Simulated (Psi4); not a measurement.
# GeSiH4 (SMILES [SiH3][GeH]) at U-wB97X/def2-TZVP, part 2 of 2

Psi4 1.11. The steps go on from the part before.

## (3) The distorted shape at the same level

Contents of job.py:

```python
import psi4

psi4.set_memory(1600000000)
psi4.set_num_threads(1)
psi4.core.set_output_file('geh4si.out', False)

m = psi4.geometry("""
0 3
Si
Ge 1 2.351552
H 1 2.2102 2 113.97598
H 1 1.462928 3 110.21165 2 114.65626
H 1 1.473433 4 110.22133 2 121.69257
H 2 1.597817 1 106.01471 4 179.95546
symmetry c1
no_reorient
no_com
""")

options = {'reference': 'uks', 'puream': True, 'e_convergence': 1e-09, 'd_convergence': 1e-08, 'scf_type': 'pk', 'dft_radial_points': 99, 'dft_spherical_points': 590, 'maxiter': 200}
psi4.set_options(options)

E, wfn = psi4.energy('wb97x/def2-TZVP', return_wfn=True)
psi4.oeprop(wfn, 'MAYER_INDICES', 'LOWDIN_CHARGES', 'DIPOLE', title='WB97X')
print(f'wb97x/def2-TZVP energy: {E:.10f} Eh')
```

Started as:

```
$ python job.py
```

geh4si.out:

```text
=> Loading Basis Set <=

    Name: DEF2-TZVP
    Role: ORBITAL
    Keyword: BASIS

         ---------------------------------------------------------
                                   SCF
                              UKS Reference
                        1 Threads,   1525 MiB Core
         ---------------------------------------------------------

  ==> Geometry <==

    Molecular point group: c1
    Full point group: C1

    Geometry (in Angstrom), charge = 0, multiplicity = 3:

       Center              X                  Y                   Z               Mass
    ------------   -----------------  -----------------  -----------------  -----------------
         SI          -0.011790695330    -0.012954058121    -1.650298460113    27.976926534650
         GE          -0.011790695330    -0.012954058121     0.701253539887    73.921177761000
         H           -0.011790695330     2.006540808109    -2.548421238619     1.007825032230
         H           -1.259469164364    -0.707493990846    -1.968215199123     1.007825032230
         H            1.132687349659    -0.722296295342    -2.248636492099     1.007825032230
         H            1.330693626357     0.732994645362     1.142065907325     1.007825032230

  Running in c1 symmetry.

  Rotational constants: A =      1.63563  B =      0.12635  C =      0.12418 [cm^-1]
  Rotational constants: A =  49034.81560  B =   3787.78393  C =   3722.69781 [MHz]
  Nuclear repulsion =  143.389294760296167

  Charge       = 0
  Multiplicity = 3
  Electrons    = 50
  Nalpha       = 26
  Nbeta        = 24

  ==> Algorithm <==

  SCF Algorithm Type is PK.
  DIIS enabled.
  MOM disabled.
  Fractional occupation disabled.
  Guess Type is SAD.
  Energy threshold   = 1.00e-09
  Density threshold  = 1.00e-08
  Integral threshold = 1.00e-12

  ==> Primary Basis <==

  Basis Set: DEF2-TZVP
    Blend: DEF2-TZVP
    Number of shells: 45
    Number of basis functions: 109
    Number of Cartesian functions: 121
    Spherical Harmonics?: true
    Max angular momentum: 3

  ==> DFT Potential <==

   => LibXC <=

    Version 7.1.2

   => Composite Functional: WB97X <=

    wB97X Hyb-GGA Exchange-Correlation Functional

    Deriv               =              1
    GGA                 =           TRUE
    Meta                =          FALSE

    Exchange Hybrid     =           TRUE
    MP2 Hybrid          =          FALSE

   => Exchange-Correlation Functionals <=

    1.0000   wB97X range-separated functional

   => Exact (HF) Exchange <=

    0.8423            HF,LR [omega = 0.3000]
    0.1577               HF

   => LibXC Density Thresholds  <==

    XC_HYB_GGA_XC_WB97X:  1.00E-14

   => Molecular Quadrature <=

    Radial Scheme          =       TREUTLER
    Pruning Scheme         =           NONE
    Nuclear Scheme         =       TREUTLER

    Blocking Scheme        =         OCTREE
    BS radius alpha        =              1
    Pruning alpha          =              1
    Radial Points          =             99
    Spherical Points       =            590
    Total Points           =         333898
    Total Blocks           =           2457
    Max Points             =            256
    Max Functions          =            109
    Weights Tolerance      =       1.00E-15

  ==> Integral Setup <==

  Using in-core PK algorithm.
   Calculation information:
      Number of atoms:                   6
      Number of AO shells:              45
      Number of primitives:             89
      Number of atomic orbitals:       121
      Number of basis functions:       109

      Integral cutoff                 1.00e-12
      Number of threads:                 1

  Performing in-core PK
  Using 53919030 doubles for integral storage.
  We computed 466045 shell quartets total.
  Whereas there are 536130 unique shell quartets.

  Computing range-separated integrals for PK
  We computed 466045 wK shell quartets total.
  Whereas there are 536130 wK unique shell quartets.

  ==> DiskJK: Disk-Based J/K Matrices <==

    J tasked:                  Yes
    K tasked:                  Yes
    wK tasked:                 Yes
    Omega:               3.000E-01
    Memory [MiB]:             1076
    Schwarz Cutoff:          1E-12

  Cached 7.7% of DFT collocation blocks in 0.057 [GiB].

  Minimum eigenvalue in the overlap matrix is 2.5649261158E-03.
  Reciprocal condition number of the overlap matrix is 5.4308660183E-04.
    Using symmetric orthogonalization.

  ==> Pre-Iterations <==

  SCF Guess: Superposition of Atomic Densities via on-the-fly atomic UHF (no occupation information).

   -------------------------
    Irrep   Nso     Nmo
   -------------------------
     A        109     109
   -------------------------
    Total     109     109
   -------------------------

  ==> Iterations <==

                        Total Energy        Delta E     RMS |[F,P]|

   @UKS iter SAD: -2364.82368619488989   -2.36482e+03   0.00000e+00
   @UKS iter   1: -2366.83807364573568   -2.01439e+00   2.89455e-02 DIIS/ADIIS
   @UKS iter   2: -2329.81487140453055    3.70232e+01   1.13509e-01 ADIIS
   @UKS iter   3: -2367.37827027589992   -3.75634e+01   2.77930e-02 DIIS/ADIIS
   @UKS iter   4: -2368.75312719641624   -1.37486e+00   1.00340e-03 DIIS/ADIIS
   @UKS iter   5: -2368.77193334550884   -1.88061e-02   5.01452e-04 DIIS/ADIIS
   @UKS iter   6: -2368.77778846773572   -5.85512e-03   2.27516e-04 DIIS/ADIIS
   @UKS iter   7: -2368.78084401110300   -3.05554e-03   1.18108e-04 DIIS/ADIIS
   @UKS iter   8: -2368.78172482147284   -8.80810e-04   5.38159e-05 DIIS
   @UKS iter   9: -2368.78188336453240   -1.58543e-04   2.75697e-05 DIIS
   @UKS iter  10: -2368.78194094530227   -5.75808e-05   1.61552e-05 DIIS
   @UKS iter  11: -2368.78196247517189   -2.15299e-05   1.09405e-05 DIIS
   @UKS iter  12: -2368.78197596120526   -1.34860e-05   5.98087e-06 DIIS
   @UKS iter  13: -2368.78198085278927   -4.89158e-06   2.24581e-06 DIIS
   @UKS iter  14: -2368.78198137854770   -5.25758e-07   8.39888e-07 DIIS
   @UKS iter  15: -2368.78198142811243   -4.95647e-08   4.18925e-07 DIIS
   @UKS iter  16: -2368.78198144062480   -1.25124e-08   2.06056e-07 DIIS
   @UKS iter  17: -2368.78198144363205   -3.00724e-09   1.16230e-07 DIIS
   @UKS iter  18: -2368.78198144445014   -8.18090e-10   5.24291e-08 DIIS
   @UKS iter  19: -2368.78198144463840   -1.88265e-10   1.68025e-08 DIIS
   @UKS iter  20: -2368.78198144465023   -1.18234e-11   7.34522e-09 DIIS
  Energy and wave function converged.

  ==> Post-Iterations <==

   Electrons on quadrature grid:
      Nalpha   =   25.9999999661 ; deviation = -3.385e-08
      Nbeta    =   23.9999999316 ; deviation = -6.840e-08
      Ntotal   =   49.9999998977 ; deviation = -1.023e-07

   @Spin Contamination Metric:   3.351817651E-02
   @S^2 Expected:                2.000000000E+00
   @S^2 Observed:                2.033518177E+00
   @S   Expected:                1.000000000E+00
   @S   Observed:                1.000000000E+00

    Orbital Energies [Eh]
    ---------------------

    Alpha Occupied:

       1A   -398.559745     2A    -66.161191     3A    -49.812940
       4A    -44.335485     5A    -44.335307     6A    -44.333311
       7A     -6.324926     8A     -5.418487     9A     -4.501497
      10A     -4.500127    11A     -4.495875    12A     -3.775781
      13A     -3.773430    14A     -3.772063    15A     -1.330636
      16A     -1.330060    17A     -1.328528    18A     -1.326150
      19A     -1.325770    20A     -0.705792    21A     -0.610451
      22A     -0.482632    23A     -0.416362    24A     -0.408948
      25A     -0.352155    26A     -0.285036

    Alpha Virtual:

      27A      0.017007    28A      0.086681    29A      0.097398
      30A      0.114877    31A      0.129724    32A      0.199507
      33A      0.214744    34A      0.224799    35A      0.233184
      36A      0.259412    37A      0.264635    38A      0.277493
      39A      0.321124    40A      0.349947    41A      0.361384
      42A      0.387180    43A      0.396187    44A      0.418526
      45A      0.450768    46A      0.462842    47A      0.478663
      48A      0.499063    49A      0.532477    50A      0.562365
      51A      0.629273    52A      0.674647    53A      0.685768
      54A      0.890303    55A      0.906554    56A      0.947727
      57A      0.964853    58A      0.984806    59A      0.999844
      60A      1.016957    61A      1.041484    62A      1.082927
      63A      1.089984    64A      1.097602    65A      1.117741
      66A      1.124453    67A      1.163426    68A      1.179372
      69A      1.197571    70A      1.215175    71A      1.227138
      72A      1.280154    73A      1.296298    74A      1.325585
      75A      1.402975    76A      1.447896    77A      1.490586
      78A      1.602244    79A      1.618801    80A      1.666762
      81A      1.673471    82A      1.745293    83A      1.900856
      84A      1.907266    85A      1.944717    86A      2.043000
      87A      2.090109    88A      2.113049    89A      2.131465
      90A      2.350285    91A      2.409101    92A      2.436083
      93A      2.537208    94A      2.609672    95A      2.720294
      96A      2.747654    97A      2.774332    98A      2.786957
      99A      2.813213   100A      2.938023   101A      2.949560
     102A      3.843202   103A      4.068942   104A      4.422060
     105A      5.324723   106A      6.191896   107A      6.245743
     108A      6.370745   109A     10.324251

    Beta Occupied:

       1A   -398.557540     2A    -66.160852     3A    -49.811718
       4A    -44.333083     5A    -44.332419     6A    -44.332259
       7A     -6.321711     8A     -5.418157     9A     -4.497603
      10A     -4.494980    11A     -4.494526    12A     -3.775513
      13A     -3.772596    14A     -3.771787    15A     -1.326584
      16A     -1.325094    17A     -1.324797    18A     -1.323223
      19A     -1.322339    20A     -0.679383    21A     -0.576731
      22A     -0.477422    23A     -0.397508    24A     -0.374497

    Beta Virtual:

      25A     -0.102190    26A     -0.044297    27A      0.036230
      28A      0.091552    29A      0.106396    30A      0.115374
      31A      0.131140    32A      0.191305    33A      0.218185
      34A      0.226102    35A      0.228253    36A      0.251618
      37A      0.260685    38A      0.274823    39A      0.334083
      40A      0.346167    41A      0.358656    42A      0.387644
      43A      0.395857    44A      0.420363    45A      0.448507
      46A      0.454403    47A      0.467017    48A      0.500106
      49A      0.535335    50A      0.561070    51A      0.630359
      52A      0.677611    53A      0.684115    54A      0.906939
      55A      0.919092    56A      0.958817    57A      0.984647
      58A      0.991690    59A      1.006536    60A      1.032678
      61A      1.057400    62A      1.099263    63A      1.105864
      64A      1.112846    65A      1.124636    66A      1.129212
      67A      1.172593    68A      1.189423    69A      1.205608
      70A      1.227826    71A      1.242129    72A      1.294815
      73A      1.306317    74A      1.341716    75A      1.405164
      76A      1.451096    77A      1.506621    78A      1.614454
      79A      1.630905    80A      1.689852    81A      1.705229
      82A      1.759503    83A      1.909406    84A      1.921156
      85A      1.953988    86A      2.051078    87A      2.091934
      88A      2.119947    89A      2.147588    90A      2.357774
      91A      2.412447    92A      2.437899    93A      2.554200
      94A      2.626675    95A      2.724520    96A      2.753988
      97A      2.779919    98A      2.793260    99A      2.817282
     100A      2.940728   101A      2.953219   102A      3.859510
     103A      4.083587   104A      4.430275   105A      5.333405
     106A      6.190258   107A      6.246374   108A      6.374153
     109A     10.325079

    Final Occupation by Irrep:
              A
    DOCC [    24 ]
    SOCC [     2 ]
    NA   [    26 ]
    NB   [    24 ]

  @UKS Final Energy: -2368.78198144465023

   => Energetics <=

    Nuclear Repulsion Energy =            143.3892947602961669
    One-Electron Energy =               -3583.4072200711279947
    Two-Electron Energy =                1150.1702989785658247
    DFT Exchange-Correlation Energy =     -78.9343551123840825
    Empirical Dispersion Energy =           0.0000000000000000
    VV10 Nonlocal Energy =                  0.0000000000000000
    Total Energy =                      -2368.7819814446502278

  UHF NO Occupations:
  HONO-2 :   24  A 1.9850098
  HONO-1 :   25  A 1.0000000
  HONO-0 :   26  A 1.0000000
  LUNO+0 :   27  A 0.0149902
  LUNO+1 :   28  A 0.0012748
  LUNO+2 :   29  A 0.0003291
  LUNO+3 :   30  A 0.0001785

Computation Completed

Properties will be evaluated at   0.000000,   0.000000,   0.000000 [a0]

Properties computed using the SCF density matrix

 Multipole Moments:

 ------------------------------------------------------------------------------------
     Multipole            Electronic (a.u.)      Nuclear  (a.u.)        Total (a.u.)
 ------------------------------------------------------------------------------------

 L = 1.  Multiply by 2.5417464519 to convert [e a0] to [Debye]
 Dipole X            :         -1.2737402            1.2278479           -0.0458922
 Dipole Y            :         -1.7717219            1.3489970           -0.4227248
 Dipole Z            :         12.0738980          -11.8812225            0.1926755
 Magnitude           :                                                    0.4668257

 ------------------------------------------------------------------------------------

	total time  =         82 seconds =       1.37 minutes

Properties will be evaluated at   0.000000,   0.000000,   0.000000 [a0]

Properties computed using the WB97X density matrix

 Multipole Moments:

 ------------------------------------------------------------------------------------
     Multipole            Electronic (a.u.)      Nuclear  (a.u.)        Total (a.u.)
 ------------------------------------------------------------------------------------

 L = 1.  Multiply by 2.5417464519 to convert [e a0] to [Debye]
 Dipole X            :         -1.2737402            1.2278479           -0.0458922
 Dipole Y            :         -1.7717219            1.3489970           -0.4227248
 Dipole Z            :         12.0738980          -11.8812225            0.1926755
 Magnitude           :                                                    0.4668257

 ------------------------------------------------------------------------------------
  Lowdin Charges: (a.u.)
   Center  Symbol    Alpha    Beta     Spin     Total
       1    SI     7.07428  6.91568  0.15860  0.01004
       2    GE    16.69003 15.15326  1.53677  0.15671
       3     H     0.64534  0.40430  0.24104 -0.04964
       4     H     0.51504  0.51838 -0.00333 -0.03342
       5     H     0.52586  0.50442  0.02144 -0.03028
       6     H     0.54944  0.50396  0.04548 -0.05341

  Total alpha = 26.00000, Total beta = 24.00000, Total charge = -0.00000

  Mayer Bond Indices:

  Total Bond Index:
  Irrep: 1 Size: 6 x 6

                 1                   2                   3                   4                   5

    1     0.00000000000000     1.08497929981860     0.81808437241118     0.94267367160755     0.93140998877303
    2     1.08497929981860     0.00000000000000     0.05912218855981     0.00786557101849     0.01760200842988
    3     0.81808437241118     0.05912218855981     0.00000000000000     0.00762433835080     0.01130057098608
    4     0.94267367160755     0.00786557101849     0.00762433835080     0.00000000000000     0.00520724302264
    5     0.93140998877303     0.01760200842988     0.01130057098608     0.00520724302264     0.00000000000000
    6     0.03739132103102     0.93016394028056     0.00195022121548     0.00424316733229     0.00073522906976

                 6

    1     0.03739132103102
    2     0.93016394028056
    3     0.00195022121548
    4     0.00424316733229
    5     0.00073522906976
    6     0.00000000000000

  Alpha Contribution:
  Irrep: 1 Size: 6 x 6

                 1                   2                   3                   4                   5

    1     0.00000000000000     0.66323134712617     0.38684073255503     0.47324716242659     0.46688794240712
    2     0.66323134712617     0.00000000000000     0.02718322206165     0.00453990372575     0.00522989043587
    3     0.38684073255503     0.02718322206165     0.00000000000000     0.00274710509160     0.00431733795056
    4     0.47324716242659     0.00453990372575     0.00274710509160     0.00000000000000     0.00253587797731
    5     0.46688794240712     0.00522989043587     0.00431733795056     0.00253587797731     0.00000000000000
    6     0.00794065930179     0.47827857700795     0.00019639329133     0.00191693159037     0.00002879403490

                 6

    1     0.00794065930179
    2     0.47827857700795
    3     0.00019639329133
    4     0.00191693159037
    5     0.00002879403490
    6     0.00000000000000

  Beta Contribution:
  Irrep: 1 Size: 6 x 6

                 1                   2                   3                   4                   5

    1     0.00000000000000     0.42174795269243     0.43124363985615     0.46942650918096     0.46452204636591
    2     0.42174795269243     0.00000000000000     0.03193896649816     0.00332566729275     0.01237211799402
    3     0.43124363985615     0.03193896649816     0.00000000000000     0.00487723325920     0.00698323303552
    4     0.46942650918096     0.00332566729275     0.00487723325920     0.00000000000000     0.00267136504532
    5     0.46452204636591     0.01237211799402     0.00698323303552     0.00267136504532     0.00000000000000
    6     0.02945066172923     0.45188536327262     0.00175382792415     0.00232623574192     0.00070643503485

                 6

    1     0.02945066172923
    2     0.45188536327262
    3     0.00175382792415
    4     0.00232623574192
    5     0.00070643503485
    6     0.00000000000000

  Atomic Valences:

 #  #
 Irrep: 1
      1:    3.814538653641383
      2:    2.099733008107355
      3:    0.898081691523350
      4:    0.967613991331773
      5:    0.966255040281381
      6:    0.974483878929113
```

The script printed:

```text
Memory set to   1.490 GiB by Python driver.
  Threads set to 1 by Python driver.
wb97x/def2-TZVP energy: -2368.7819814447 Eh
```

Wall time 84 s (1 thread of AMD EPYC 7R43 (Zen 3), shared host); peak memory 0.72 GiB.

## (4) Summary of results

This closing draws on all 2 parts.

Level: U-wB97X/def2-TZVP.

| quantity | value |
| --- | --- |
| first shape: total energy | -2368.85188 Eh |
| first shape: dipole moment | 0.35 D |
| first shape: HOMO energy (highest over α and β) | -7.59 eV |
| first shape: LUMO energy (lowest over α and β) | -2.50 eV |
| first shape: ⟨S²⟩ | 2.005 |
| distorted shape: total energy | -2368.78198 Eh |
| distorted shape: dipole moment | 1.19 D |
| distorted shape: HOMO energy (highest over α and β) | -7.76 eV |
| distorted shape: LUMO energy (lowest over α and β) | -2.78 eV |
| distorted shape: ⟨S²⟩ | 2.034 |
| energy change with the Si1–H3 bond stretched from 1.473 to 2.210 Å | 1.902 eV |

**Reading.** With the Si1–H3 bond stretched from 1.473 to 2.210 Å the energy rises by 1.90 eV (44 kcal/mol). The first shape isn't relaxed at this level, so the change isn't measured from a minimum.
